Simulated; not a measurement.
# Mn3N: a trial structure relaxed, part 2 of 3

Where does Mn3N go from the start given, anti-BiF3 (D0_3) type (Fm-3m, No. 225)?

DFT PBE, scalar-relativistic, plane waves, PAW. Earlier steps stand in the parts before.

## (4) Full relaxation (candidate A)

input.yaml reads:

```yaml
crystal:
  lattice:
    - [0.0, 2.7008411305, 2.7008411305]
    - [2.7008411305, 0.0, 2.7008411305]
    - [2.7008411305, 2.7008411305, 0.0]
  atoms:
    - { symbol: Mn, position: [0.5, 0.5, 0.5], spin: -2.4 }
    - { symbol: Mn, position: [0.25, 0.25, 0.25], spin: 0.68 }
    - { symbol: Mn, position: [0.75, 0.75, 0.75], spin: 0.68 }
    - { symbol: "N", position: [0.0, 0.0, 0.0], spin: -0.21 }
basis:
  ecutwfc: 420
kpoints:
  mp_grid: { grid: [14, 14, 14] }
hamiltonian:
  xc: pbe
scf:
  occupations: { method: gaussian, width: 0.1 }
output:
  forces: true
  stress: true
  eigenvalues: true
  populations: true
magnetization:
  spin_polarized: true
relax:
  adjacent_minimum: "off"
  f_tol: 0.01
  max_steps: 80
  cell: { stress_tol: 0.05 }
```

Launch:

```sh
> dft run input.yaml --threads 1 --pin off --max-ram 2560MiB --backend cpu --events-out ev --progress --plain --runs-dir out
```

What it wrote:

```text
Warning: RAYON_NUM_THREADS=1 ignored (pool sized by the plan → 1); use --threads N
Engine: dft, aarch64-unknown-linux-gnu
Pseudopotentials: kind: paw
Pseudopotential: Mn, paw, valence charge 15, recommended cutoff 420 eV (normal), Mn.paw
Pseudopotential: N, paw, valence charge 5, recommended cutoff 420 eV (normal), N.paw
Functional definition: PBE
  parameter kappa = 0.804
  parameter beta = 0.06672455060314922
  exchange = pbe_x(kappa = kappa, mu = beta*pi^2/3)
  correlation = pbe_c(beta = beta)
Crystal: 4 atoms, lattice volume = 39.403 Å³
Basis set: ecut = 420 eV, 749 PW (Γ), exchange–correlation on 54×54×54 points (8 copies of the dense FFT grid, shifted against one another)
Bands: 33, of which v1, the nominal top of the filled ones, is band 25 counted from 1 (24 counted from 0)
Symmetry: 48 space group operations
Space group: Fm-3m (ITA 225), of the structure as read, at distance tolerance 3.4e-5 Å
Magnetic group: BNS 225.116 (UNI 1618), of the structure as read, at distance tolerance 3.4e-5 Å
k-points: 104 of 2744
Non-local potential: Mn, projectors of the file, l = 0: 3, l = 1: 2, l = 2: 3, l = 3: 1
Non-local potential: N, projectors of the file, l = 0: 2, l = 1: 2, l = 2: 1
PAW form: soft (Blöchl's): semilocal exchange-correlation on the pseudo side does not see the compensation charge
PAW one-centre angular grid: Mn, 590 points (default); XC on 64 Gauss nodes
PAW one-centre angular grid: N, 110 points (default); XC on 64 Gauss nodes
Initial density: superposition of atomic densities (chi_scale 0.1, normalization cell, long waves kept (reshape's long-wave potential 0.00 eV rms))
Starting moments: Σ|m| = 3.97 μB on 4 of 4 sites
Initial wavefunctions: pseudopotential atomic-orbital guess
Functional: x = pbe(κ = 0.804, μ = 0.2195149727645171), c = pbe(β = 0.06672455060314922)
SCF iter   1: F=—  HF=-12072.857785 eV  |F-HF|=—  |Δ(HF+E_count)|=         —  Δρ=5.55e-2 (↑5.55e-2 ↓5.50e-2)  dr2=6.03e0  dr2_m=1.12e-1  M=-0.888 μB ∫|m|=3.684 μB  β_m=0.30  ethr=3.10e-3  ⟨swp⟩=4.3  Hψ=21907  notcnv=0
Mixer restart at iter 1: flushing history
preconditioner: auto → Kerker (q_TF=auto, 2.839 Å⁻¹)  [metal: Δε(μ)=0.009 eV  Ē_g=5.788 eV  σ=0.100 eV  W_gap=0.05  n_scr=14 (ndim 8)  ℏωp=30.2 eV  f_vac=0.000  D(μ)=4.39/eV (n_scr^D=58)]
spin=Collinear: Kerker preconditioning applied to the charge; magnetization (m = ρ↑ − ρ↓) channel mixes plain (no charge-response kernel on spin).
SCF iter   2: F=—  HF=-12074.371018 eV  |F-HF|=—  |Δ(HF+E_count)|=    1.51e0  Δρ=3.98e-2 (↑3.98e-2 ↓3.47e-2)  dr2=2.99e0  dr2_m=6.61e-2  M=-0.860 μB ∫|m|=3.699 μB  β_m=0.59  ethr=3.10e-3  ⟨swp⟩=2.4  Hψ=10457  notcnv=0  defer=242
SCF iter   3: F=—  HF=-12076.897849 eV  |F-HF|=—  |Δ(HF+E_count)|=    2.53e0  Δρ=1.58e-2 (↑1.32e-2 ↓1.58e-2)  dr2=2.98e-1  dr2_m=1.05e-2  M=-0.999 μB ∫|m|=3.727 μB  β_m=0.57  ethr=3.10e-3  ⟨swp⟩=3.8  Hψ=13112  notcnv=0  defer=249
SCF iter   4: F=—  HF=-12077.068558 eV  |F-HF|=—  |Δ(HF+E_count)|=         —  Δρ=1.22e-2 (↑8.43e-3 ↓1.22e-2)  dr2=7.08e-2  dr2_m=1.34e-2  M=-1.154 μB ∫|m|=3.698 μB  β_m=0.57  ethr=5.96e-4  ⟨swp⟩=2.6  Hψ=11495  notcnv=0  defer=238
Mixer restart at iter 4: flushing history
SCF iter   5: F=—  HF=-12077.168470 eV  |F-HF|=—  |Δ(HF+E_count)|=   9.99e-2  Δρ=6.94e-3 (↑5.94e-3 ↓6.94e-3)  dr2=1.90e-2  dr2_m=8.26e-3  M=-1.215 μB ∫|m|=3.724 μB  β_m=0.79  ethr=1.42e-4  ⟨swp⟩=2.0  Hψ=10996  notcnv=0  defer=238
SCF iter   6: F=—  HF=-12077.212979 eV  |F-HF|=—  |Δ(HF+E_count)|=   4.45e-2  Δρ=4.07e-3 (↑4.07e-3 ↓3.78e-3)  dr2=1.99e-2  dr2_m=5.36e-4  M=-1.254 μB ∫|m|=3.736 μB  β_m=0.77  ethr=3.81e-5  ⟨swp⟩=2.0  Hψ=10994  notcnv=0  defer=238
SCF iter   7: F=—  HF=-12077.215735 eV  |F-HF|=—  |Δ(HF+E_count)|=   2.76e-3  Δρ=1.82e-3 (↑1.27e-3 ↓1.82e-3)  dr2=1.38e-3  dr2_m=4.78e-4  M=-1.280 μB ∫|m|=3.764 μB  β_m=0.89  ethr=3.81e-5  ⟨swp⟩=2.0  Hψ=12073  notcnv=0  defer=238
SCF iter   8: F=—  HF=-12077.215590 eV  |F-HF|=—  |Δ(HF+E_count)|=   1.44e-4  Δρ=6.10e-4 (↑3.13e-4 ↓6.10e-4)  dr2=6.83e-5  dr2_m=5.41e-5  M=-1.280 μB ∫|m|=3.769 μB  β_m=0.94  ethr=2.77e-6  ⟨swp⟩=2.2  Hψ=10779  notcnv=0  defer=235
SCF iter   9: F=—  HF=-12077.215602 eV  |F-HF|=—  |Δ(HF+E_count)|=   1.13e-5  Δρ=1.79e-4 (↑1.79e-4 ↓1.55e-4)  dr2=2.90e-5  dr2_m=1.75e-6  M=-1.282 μB ∫|m|=3.770 μB  β_m=0.89  ethr=1.37e-7  ⟨swp⟩=2.0  Hψ=9937  notcnv=0  defer=235
SCF iter  10: F=—  HF=-12077.215601 eV  |F-HF|=—  |Δ(HF+E_count)|=   2.50e-7  Δρ=4.94e-5 (↑2.12e-5 ↓4.94e-5)  dr2=6.65e-7  dr2_m=3.16e-7  M=-1.281 μB ∫|m|=3.769 μB  β_m=0.90  ethr=5.80e-8  ⟨swp⟩=2.0  Hψ=8702  notcnv=0  defer=235
SCF iter  11: F=—  HF=-12077.215601 eV  |F-HF|=—  |Δ(HF+E_count)|=   2.68e-8  Δρ=3.06e-5 (↑1.44e-5 ↓3.06e-5)  dr2=4.28e-7  dr2_m=4.80e-8  M=-1.281 μB ∫|m|=3.769 μB  β_m=0.78  ethr=1.33e-9  ⟨swp⟩=2.1  Hψ=12037  notcnv=0  defer=235
SCF iter  12: F=—  HF=-12077.215601 eV  |F-HF|=—  |Δ(HF+E_count)|=   9.38e-8  Δρ=1.00e-5 (↑2.69e-6 ↓1.00e-5)  dr2=2.71e-8  dr2_m=9.39e-9  M=-1.281 μB ∫|m|=3.769 μB  β_m=0.89  ethr=8.56e-10  ⟨swp⟩=2.0  Hψ=8744  notcnv=0  defer=235
SCF iter  13: F=-12077.215601 eV  HF=-12077.215601 eV  |F-HF|=1.01e-8  |Δ(HF+E_count)|=   1.03e-9  Δρ=3.70e-6 (↑1.92e-6 ↓3.70e-6)  dr2=1.16e-8  dr2_m=5.27e-10  M=-1.281 μB ∫|m|=3.770 μB  ethr=5.43e-11  ⟨swp⟩=8.1  Hψ=26471  notcnv=0
SCF 1 converged in 13 iterations: F = -12077.215601 eV  dr2 = 1.16e-8
relax step   1: F+E_penalty+E_count = -12077.21560137 eV  Δ(F+E_penalty+E_count) = +0.000e0 eV  max|allowed force component| = 4.626e-18 eV/Å  Δτ_max = 0.0000 Å  P = -1.166 GPa  Ω = 39.403 Å³  (13 SCF iters, dr2 threshold 1.00e-7 eV, accepted)
[... 17 lines left out ...]
relax step   2: F+E_penalty+E_count = -12077.21641747 eV  Δ(F+E_penalty+E_count) = -8.161e-4 eV  max|allowed force component| = 2.515e-17 eV/Å  Δτ_max = 0.0000 Å  P = -0.556 GPa  Ω = 39.286 Å³  energy of the carried Pulay correction = +1.897e-4 eV  (10 SCF iters, dr2 threshold 4.00e-7 eV, accepted)
[... 13 lines left out ...]
relax step   3: F+E_penalty+E_count = -12077.21677200 eV  Δ(F+E_penalty+E_count) = -3.545e-4 eV  max|allowed force component| = 1.677e-17 eV/Å  Δτ_max = 0.0000 Å  P = +0.006 GPa  Ω = 39.181 Å³  energy of the carried Pulay correction = +3.623e-4 eV  (9 SCF iters, dr2 threshold 4.00e-7 eV, accepted)
[... 15 lines left out ...]
relax step   4: F+E_penalty+E_count = -12077.21642935 eV  Δ(F+E_penalty+E_count) = +3.427e-4 eV  max|allowed force component| = 2.833e-17 eV/Å  Δτ_max = 0.0000 Å  P = -0.006 GPa  Ω = 39.181 Å³  stress off target by 6.22e-3 GPa  SCF on the basis re-selected at this cell (its energy is not comparable with the rows above)  (11 SCF iters)
basis re-selected at this cell: Δ(F+E_penalty+E_count) = +3.427e-4 eV, ΔP = -0.012 GPa vs the last step (what re-selecting the basis moved, of the pressure what is left beyond the Pulay correction that the steps carried, after the strain that the cell walked since its last selection, with what the two solves' SCF thresholds leave and, on support functions, any second-order correction that the steps lacked; it is no measure of the basis error at this ecutwfc). This SCF's stress stands 6.22e-3 GPa from its target on what of the cell is left free (relax.cell.stress_tol is 5.00e-2 GPa) and its largest allowed force component is 2.83e-17 eV/Å (relax.f_tol is 1.00e-2 eV/Å): within both
SCF converged after 11 iterations
Magnetization: -1.2942 μB (24.3529 up, 25.6471 down)
Absolute magnetization: 3.7122 μB (∫|ρ↑−ρ↓|, with the PAW one-centre terms)
Spin contamination: 0.8010 ħ² per cell (⟨S²⟩ above its minimum at these occupations)
Per-site moments (μB) at R_I (Å): [(-2.136058712036031, 0.9630196505924903), (0.5757720945113991, 0.9630196505924903), (0.5757720945113991, 0.9630196505924903), (-0.18605567238543902, 0.9630196505924903)]
Free energy (F): -12077.216429 eV
Harris-Foulkes:  -12077.216429 eV  (|F-HF|=5.46e-12)
Internal energy: -12077.200295 eV  (E = F + TS)
E sigma→0 (E₀):  -12077.208362 eV
Entropy (-TS):   -0.016134 eV (-4.034 meV/atom)
Fermi energy:    19.152799 eV
--- Per-component energies (eV) ---
  E_band       = -486.171234
  E_kinetic    = 1054.377129
  E_local      = -5175.973497  (includes V_loc(G=0)·N_el)
  E_nonlocal   = 769.944690
  E_hartree    = 2148.876406
  E_xc         = -404.265676
  E_vxc        = -517.342899  (∫ρ·V_xc dr)
  E_paw        = -4026.099992  (= ΣΔE_a)
  E_vpaw       = -914.929528  (= ΣTr[D̂ρ^β])
  E_aug_tail   = 0.000047  (compensation charges beyond the density's cutoff)
  E_ewald      = -6444.059402
  E_smearing   = -0.016134  (= −TS)
  E_closure    = -0.000000  (closes the sum)
  Σ components = -12077.216429   (vs F -12077.216429, Δ=0.00e0)
--- Forces (eV/Å), atoms counted from 1 ---
  atom   1  Mn     0.00000000    -0.00000000    -0.00000000
  atom   2  Mn     0.00000000     0.00000000     0.00000000
  atom   3  Mn    -0.00000000    -0.00000000    -0.00000000
  atom   4  N     -0.00000000     0.00000000     0.00000000
  max |Σ_I F_I| component: 4.63e-18 eV/Å
--- Stress (GPa, compression-positive) ---
       -0.006222       0.000000       0.000000
        0.000000      -0.006222       0.000000
        0.000000       0.000000      -0.006222
  P = ⅓ Tr σ = -0.0062 GPa (-0.062 kbar)
--- Band table (eV; the first three rows and the last of 208) ---
  k-point 0 ↑: bands = ["-60.4840", "-60.4132", "-58.8885", "-29.3097", "-29.3097", "-29.3097", "-29.2062", "-29.2062", "-29.2062", "-27.7077", "-27.7077", "-27.7077", "3.3308", "13.5495", "13.5495", "13.5495", "15.2430", "15.2430", "16.0722", "17.2443", "17.2443", "17.2443", "19.6642", "19.6642", "19.6642", "19.9120", "19.9120", "19.9120", "20.0515", "20.0515", "21.0348", "21.0348", "28.1789"]
[... 3 lines left out ...]
--- Relaxed structure (3 steps of the walk, 3 accepted, 1 SCFs on fresh bases) ---
  F+E_penalty+E_count = -12077.21642935 eV   max|allowed force component| = 2.833e-17 eV/Å   (the final SCF, on the basis selected at the relaxed cell)
  cell:  # Å, volume = 39.1807 Å³
    - [-8.279979553455334e-35, 2.6957559006277503, 2.6957559006277503]
    - [2.6957559006277503, -1.2738430082238975e-34, 2.6957559006277503]
    - [2.6957559006277503, 2.6957559006277503, -1.5923037602798719e-34]
  atoms:
    - { symbol: Mn, position: [0.5, 0.5, 0.5] }
    - { symbol: Mn, position: [0.25, 0.25, 0.25] }
    - { symbol: Mn, position: [0.75, 0.75, 0.75] }
    - { symbol: N, position: [4.465922633351829e-35, -3.6070634581758285e-35, -1.3975321679848674e-35] }
--- Löwdin populations: 4 sites ---
  site symbol       q [e]    m [muB]
     0     Mn     14.5782    -2.3478
     1     Mn     14.6062     0.6293
     2     Mn     14.6062     0.6293
     3      N      5.8206    -0.1938
  spilling = 0.007778 (of n_electrons = 50.000000)
```

Run time: 1.7 min. Hardware: 1 thread of Arm Neoverse V1, shared host; peak memory 0.5 GiB.

Step by step:

| step | energy from step 1 (eV/cell) | largest force component (eV/Å) | pressure (GPa) | volume (Å³) |
| --- | --- | --- | --- | --- |
| 1 | 0.0000 | 0.0000 | -1.17 | 39.40 |
| 2 | -0.0008 | 0.0000 | -0.56 | 39.29 |
| 3 | -0.0012 | 0.0000 | 0.01 | 39.18 |
| 4 | -0.0008 | 0.0000 | -0.01 | 39.18 |

Step 1 is the start. Step 4 repeats the geometry before it on a plane-wave basis chosen anew for that cell, so its energy need not be comparable with the rows above.

Lengths and angles in the start's conventional setting:

|  | before | after | change |
| --- | --- | --- | --- |
| a (Å) | 5.402 | 5.392 | -0.2 % |
| b (Å) | 5.402 | 5.392 | -0.2 % |
| c (Å) | 5.402 | 5.392 | -0.2 % |
| volume (Å³/atom) | 9.85 | 9.80 | -0.6 % |
| shortest distance (Å) | 2.339 | 2.335 | -0.2 % |
| space group (0.01 Å) | Fm-3m | Fm-3m | same |

Forces and stress were held to the start's 48 operations: a distortion of lower symmetry was not tested.

Site by site:

| atom | moment in the atom's sphere (μB) | Löwdin electrons |
| --- | --- | --- |
| Mn1 | -2.14 | 14.58 |
| Mn2 | 0.58 | 14.61 |
| Mn3 | 0.58 | 14.61 |
| N4 | -0.19 | 5.82 |

The Löwdin counts miss 0.39 of the 50 electrons, which the atomic orbitals do not span, so they are no charges.

(Continued in part 3 of 3.)
